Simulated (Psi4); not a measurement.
# CAM-B3LYP/6-31G(d) (spherical functions) run of CH2BCl2F (SMILES FB(Cl)CCl)

Aim: the vertical ionisation energy of CH2BCl2F at CAM-B3LYP/6-31G* (spherical functions), from 2 runs. 

The results are computed with Psi4 1.11.

1 further run of the same task is left out (set aside as unsound or not needed). Runs told in other sessions of the task aren't counted.

## 1. The structure to begin with

CH2BCl2F: 7 atoms, total charge 0, spin state singlet. SMILES: `FB(Cl)CCl`. Geometry: relaxed at PBE0-D4/def2-TZVP. This is one conformer, not always the lowest.

Bond lengths: F1–B2 1.315 Å, B2–Cl3 1.747 Å, B2–C4 1.569 Å, C4–Cl5 1.795 Å, C4–H6 1.089 Å, C4–H7 1.087 Å. Angles: F1–B2–Cl3 118.1°, F1–B2–C4 120.1°, Cl3–B2–C4 121.8°, B2–C4–Cl5 103.6°, B2–C4–H6 113.2°, B2–C4–H7 114.4°, Cl5–C4–H6 107.3°, Cl5–C4–H7 107.4°, H6–C4–H7 110.3°.

## 2. Energy and forces at CAM-B3LYP/6-31G(d) (spherical functions)

Contents of job.py:

```python
import psi4

psi4.set_memory('2200 MB')
psi4.set_num_threads(1)
psi4.set_output_file('run.log', False)

mol = psi4.geometry("""
F      2.73896905    -1.45168761     1.92506400
B      0.67066380    -1.41143644     0.54820955
Cl    -0.46959694    -4.27777303    -0.63022366
C     -0.67406531     1.16426027    -0.04006219
Cl     0.91595025     2.27485231    -2.82211699
H     -0.39608660     2.57815335     1.43033370
H     -2.67018301     0.99512978    -0.49756489
units bohr
symmetry c1
no_reorient
no_com
""")

options = {'basis': '6-31G*', 'puream': True, 'e_convergence': 1e-09, 'd_convergence': 1e-08, 'scf_type': 'pk', 'dft_radial_points': 99, 'dft_spherical_points': 590}
psi4.set_options(options)

E, wfn = psi4.gradient("CAM-B3LYP", return_wfn=True)
psi4.oeprop(wfn, "QUADRUPOLE", "MULLIKEN_CHARGES", "DIPOLE")
print('gradient / Eh bohr^-1')
print(E.np.round(6))
print(f'energy = {wfn.energy():.10f} Eh')
for k, v in sorted(psi4.core.scalar_variables().items()):
    print(f'{k:45s} {v:18.10f}')
```

Started as:

```
$ python job.py
```

run.log:

```text
[...]
  Running in c1 symmetry.
[...]
  Nuclear repulsion =  251.699498220549827
[...]
  Multiplicity = 1
[...]
  Nalpha       = 28
  Nbeta        = 28
[...]
    Number of basis functions: 82
[...]
   @RKS iter   1: -1084.34198656789431   -3.25052e-01   5.20360e-03 ADIIS/DIIS
[...]
   @RKS iter  12: -1084.42387892052284   -5.22959e-12   4.69596e-09 DIIS
[...]
    Orbital Energies [Eh]
    ---------------------
    Doubly Occupied:
       1A   -101.608620     2A   -101.606319     3A    -24.802338
       4A    -10.312543     5A     -9.543906     6A     -9.539000
       7A     -7.305298     8A     -7.303616     9A     -7.300251
      10A     -7.298430    11A     -7.293245    12A     -7.292867
      13A     -6.941975    14A     -1.319347    15A     -0.957188
      16A     -0.933310    17A     -0.771296    18A     -0.645765
      19A     -0.575988    20A     -0.564235    21A     -0.551898
      22A     -0.519625    23A     -0.493550    24A     -0.451210
      25A     -0.417386    26A     -0.401687    27A     -0.374957
      28A     -0.365221
[...]
  @RKS Final Energy: -1084.42387892052284
   => Energetics <=
    Nuclear Repulsion Energy =            251.6994982205498275
    One-Electron Energy =               -1996.8712932124165036
    Two-Electron Energy =                 719.2677011479333942
    DFT Exchange-Correlation Energy =     -58.5197850765895495
    Empirical Dispersion Energy =           0.0000000000000000
    VV10 Nonlocal Energy =                  0.0000000000000000
    Total Energy =                      -1084.4238789205228386
[...]
  -Total Gradient:
     Atom            X                  Y                   Z
    ------   -----------------  -----------------  -----------------
       1       -0.000461283069    -0.000062127007    -0.000227936815
       2       -0.000528198999    -0.000239831970    -0.002579205212
       3        0.000946031293     0.002646406806     0.000923189889
       4        0.001262049656     0.001430045001    -0.002577531090
       5       -0.002945086822    -0.003480132294     0.006085215276
       6        0.000461604378    -0.000154047113    -0.001025900828
       7        0.001278536741    -0.000118331831    -0.000585823814
[...]
 Multipole Moments:
 ------------------------------------------------------------------------------------
     Multipole            Electronic (a.u.)      Nuclear  (a.u.)        Total (a.u.)
 ------------------------------------------------------------------------------------
 L = 1.  Multiply by 2.5417464519 to convert [e a0] to [Debye]
 Dipole X            :        -28.9677741           28.4813852           -0.4863889
 Dipole Y            :         43.8740341          -43.6131782            0.2608559
 Dipole Z            :         38.4530891          -37.9307716            0.5223175
 Magnitude           :                                                    0.7598918
 L = 2.  Multiply by 1.3450342976 to convert [e a0^2] to [Debye ang]
 Quadrupole XX       :       -129.0240358           97.7907234          -31.2333124
 Quadrupole XY       :        -21.0072321           20.6669524           -0.3402797
[...]
  Mulliken Charges: (a.u.)
   Center  Symbol    Alpha    Beta     Spin     Total
       1     F     4.59658  4.59658  0.00000 -0.19316
       2     B     2.27001  2.27001  0.00000  0.45999
       3    CL     8.56037  8.56037  0.00000 -0.12074
       4     C     3.25743  3.25743  0.00000 -0.51485
       5    CL     8.53000  8.53000  0.00000 -0.06001
       6     H     0.39385  0.39385  0.00000  0.21230
       7     H     0.39177  0.39177  0.00000  0.21647
   Total alpha = 28.00000, Total beta = 28.00000, Total charge = -0.00000
```

The script printed:

```text
gradient / Eh bohr^-1
[[-4.610e-04 -6.200e-05 -2.280e-04]
 [-5.280e-04 -2.400e-04 -2.579e-03]
 [ 9.460e-04  2.646e-03  9.230e-04]
 [ 1.262e-03  1.430e-03 -2.578e-03]
 [-2.945e-03 -3.480e-03  6.085e-03]
 [ 4.620e-04 -1.540e-04 -1.026e-03]
 [ 1.279e-03 -1.180e-04 -5.860e-04]]
energy = -1084.4238789205 Eh
CURRENT ENERGY                                  -1084.4238789205
CURRENT REFERENCE ENERGY                        -1084.4238789205
DD SOLVATION ENERGY                                 0.0000000000
DFT FUNCTIONAL TOTAL ENERGY                     -1084.4238789205
DFT TOTAL ENERGY                                -1084.4238789205
DFT VV10 ENERGY                                     0.0000000000
DFT XC ENERGY                                     -58.5197850766
GRID ELECTRONS ALPHA                               27.9999999232
GRID ELECTRONS BETA                                27.9999999232
GRID ELECTRONS TOTAL                               55.9999998465
NUCLEAR REPULSION ENERGY                          251.6994982205
ONE-ELECTRON ENERGY                             -1996.8712932124
PCM POLARIZATION ENERGY                             0.0000000000
PE ENERGY                                           0.0000000000
SCF ITERATION ENERGY                            -1084.4238789205
SCF ITERATIONS                                     12.0000000000
SCF TOTAL ENERGY                                -1084.4238789205
TWO-ELECTRON ENERGY                               719.2677011479
XC GRID RADIAL POINTS                              99.0000000000
XC GRID SPHERICAL POINTS                          590.0000000000
XC GRID TOTAL POINTS                           380289.0000000000
```

Wall time 37 s (1 thread of AMD EPYC 7R43 (Zen 3), shared host); peak memory 1.1 GiB.

## 3. The doublet cation at the same level

Contents of calc.py:

```python
import psi4

psi4.set_memory(2200000000)
psi4.set_num_threads(1)
psi4.set_output_file('run.log', False)

geom = psi4.geometry("""
1 2
F      1.449400    -0.768200     1.018700
B      0.354900    -0.746900     0.290100
Cl    -0.248500    -2.263700    -0.333500
C     -0.356700     0.616100    -0.021200
Cl     0.484700     1.203800    -1.493400
H     -0.209600     1.364300     0.756900
H     -1.413000     0.526600    -0.263300
units angstrom
symmetry c1
""")

options = {'basis': '6-31G*', 'reference': 'uks', 'puream': True, 'e_convergence': 1e-09, 'd_convergence': 1e-08, 'scf_type': 'pk', 'dft_radial_points': 99, 'dft_spherical_points': 590, 'maxiter': 100}
psi4.set_options(options)

e_tot, wfn = psi4.gradient('cam-b3lyp', molecule=geom, return_wfn=True)
psi4.oeprop(wfn, 'QUADRUPOLE', 'DIPOLE', 'MULLIKEN_CHARGES', title='CAM-B3LYP')
print('gradient / Eh bohr^-1')
print(e_tot.np.round(6))
print(f'energy = {wfn.energy():.10f} Eh')
for k, v in sorted(psi4.core.scalar_variables().items()):
    print(f'{k:45s} {v:18.10f}')
```

Started as:

```
$ python calc.py
```

run.log, cut to the lines that bear on the results:

```text
[...]
  Running in c1 symmetry.
[...]
  Nuclear repulsion =  251.699498113820709
[...]
  Multiplicity = 2
[...]
  Nalpha       = 28
  Nbeta        = 27
[...]
    Number of basis functions: 82
[...]
   @UKS iter   1: -1083.92780080341822    8.91339e-02   5.17814e-03 DIIS/ADIIS
[...]
   @UKS iter  22: -1084.01468328996953   -2.09184e-11   9.81763e-09 DIIS
[...]
   @S^2 Observed:                7.550828561E-01
[...]
  @UKS Final Energy: -1084.01468328996953
   => Energetics <=
    Nuclear Repulsion Energy =            251.6994981138207095
    One-Electron Energy =               -1983.1755703479161639
    Two-Electron Energy =                 705.7387336204992607
    DFT Exchange-Correlation Energy =     -58.2773446763732323
    Empirical Dispersion Energy =           0.0000000000000000
    VV10 Nonlocal Energy =                  0.0000000000000000
    Total Energy =                      -1084.0146832899695255
  UHF NO Occupations:
  HONO-2 :   26  A 1.9996244
  HONO-1 :   27  A 1.9983375
[...]
  -Total Gradient:
     Atom            X                  Y                   Z
    ------   -----------------  -----------------  -----------------
       1        0.016445788883    -0.010565547102     0.009565320672
       2       -0.037509669250     0.054701881309    -0.018755633536
       3        0.002427187703    -0.016651060865    -0.001942306354
       4        0.017719923408    -0.041505751727     0.034569531882
       5        0.007650686222     0.007038057384    -0.016848435233
       6       -0.008504453423     0.002345641458    -0.008426323485
       7        0.001784182286     0.004658578929     0.001849880151
[...]
 Multipole Moments:
 ------------------------------------------------------------------------------------
     Multipole            Electronic (a.u.)      Nuclear  (a.u.)        Total (a.u.)
 ------------------------------------------------------------------------------------
[...]
```

Standard output:

```text
gradient / Eh bohr^-1
[[ 0.016446 -0.010566  0.009565]
 [-0.03751   0.054702 -0.018756]
 [ 0.002427 -0.016651 -0.001942]
 [ 0.01772  -0.041506  0.03457 ]
 [ 0.007651  0.007038 -0.016848]
 [-0.008504  0.002346 -0.008426]
 [ 0.001784  0.004659  0.00185 ]]
energy = -1084.0146832900 Eh
CURRENT ENERGY                                  -1084.0146832900
CURRENT REFERENCE ENERGY                        -1084.0146832900
DD SOLVATION ENERGY                                 0.0000000000
DFT FUNCTIONAL TOTAL ENERGY                     -1084.0146832900
DFT TOTAL ENERGY                                -1084.0146832900
DFT VV10 ENERGY                                     0.0000000000
DFT XC ENERGY                                     -58.2773446764
GRID ELECTRONS ALPHA                               27.9999999263
GRID ELECTRONS BETA                                26.9999999414
GRID ELECTRONS TOTAL                               54.9999998677
NUCLEAR REPULSION ENERGY                          251.6994981138
ONE-ELECTRON ENERGY                             -1983.1755703479
PCM POLARIZATION ENERGY                             0.0000000000
PE ENERGY                                           0.0000000000
SCF ITERATION ENERGY                            -1084.0146832900
SCF ITERATIONS                                     22.0000000000
SCF TOTAL ENERGY                                -1084.0146832900
TWO-ELECTRON ENERGY                               705.7387336205
XC GRID RADIAL POINTS                              99.0000000000
XC GRID SPHERICAL POINTS                          590.0000000000
XC GRID TOTAL POINTS                           380290.0000000000
```

It took 78 s on 1 thread of AMD EPYC 7R43 (Zen 3), shared host; peak memory 1.1 GiB.

## 4. Outcome

At CAM-B3LYP/6-31G* (spherical functions):

| quantity | value |
| --- | --- |
| singlet CH2BCl2F: total energy | -1084.42388 Eh |
| singlet CH2BCl2F: dipole moment | 1.93 D |
| singlet CH2BCl2F: HOMO energy | -9.94 eV |
| singlet CH2BCl2F: LUMO energy | 0.11 eV |
| singlet CH2BCl2F: HOMO–LUMO gap | 10.05 eV |
| singlet CH2BCl2F: largest force on an atom | 0.391 eV/Å |
| doublet cation: total energy | -1084.01468 Eh |
| doublet cation: HOMO energy (highest over α and β) | -16.04 eV |
| doublet cation: LUMO energy (lowest over α and β) | -12.31 eV |
| doublet cation: ⟨S²⟩ | 0.755 |
| doublet cation: largest force on an atom | 3.544 eV/Å |
| vertical ionisation energy (to the doublet cation) | 11.135 eV |

In words: The vertical ionisation energy comes to 11.13 eV (1074 kJ/mol). The largest force (singlet CH2BCl2F) is 0.39 eV/Å: the shape isn't a stationary point for this species at this level. −ε(HOMO) before ionisation, 9.94 eV, is 1.20 eV below this ionisation energy. Mulliken charges (singlet CH2BCl2F) run from -0.51 on C4 to +0.46 on B2; they depend strongly on the basis.
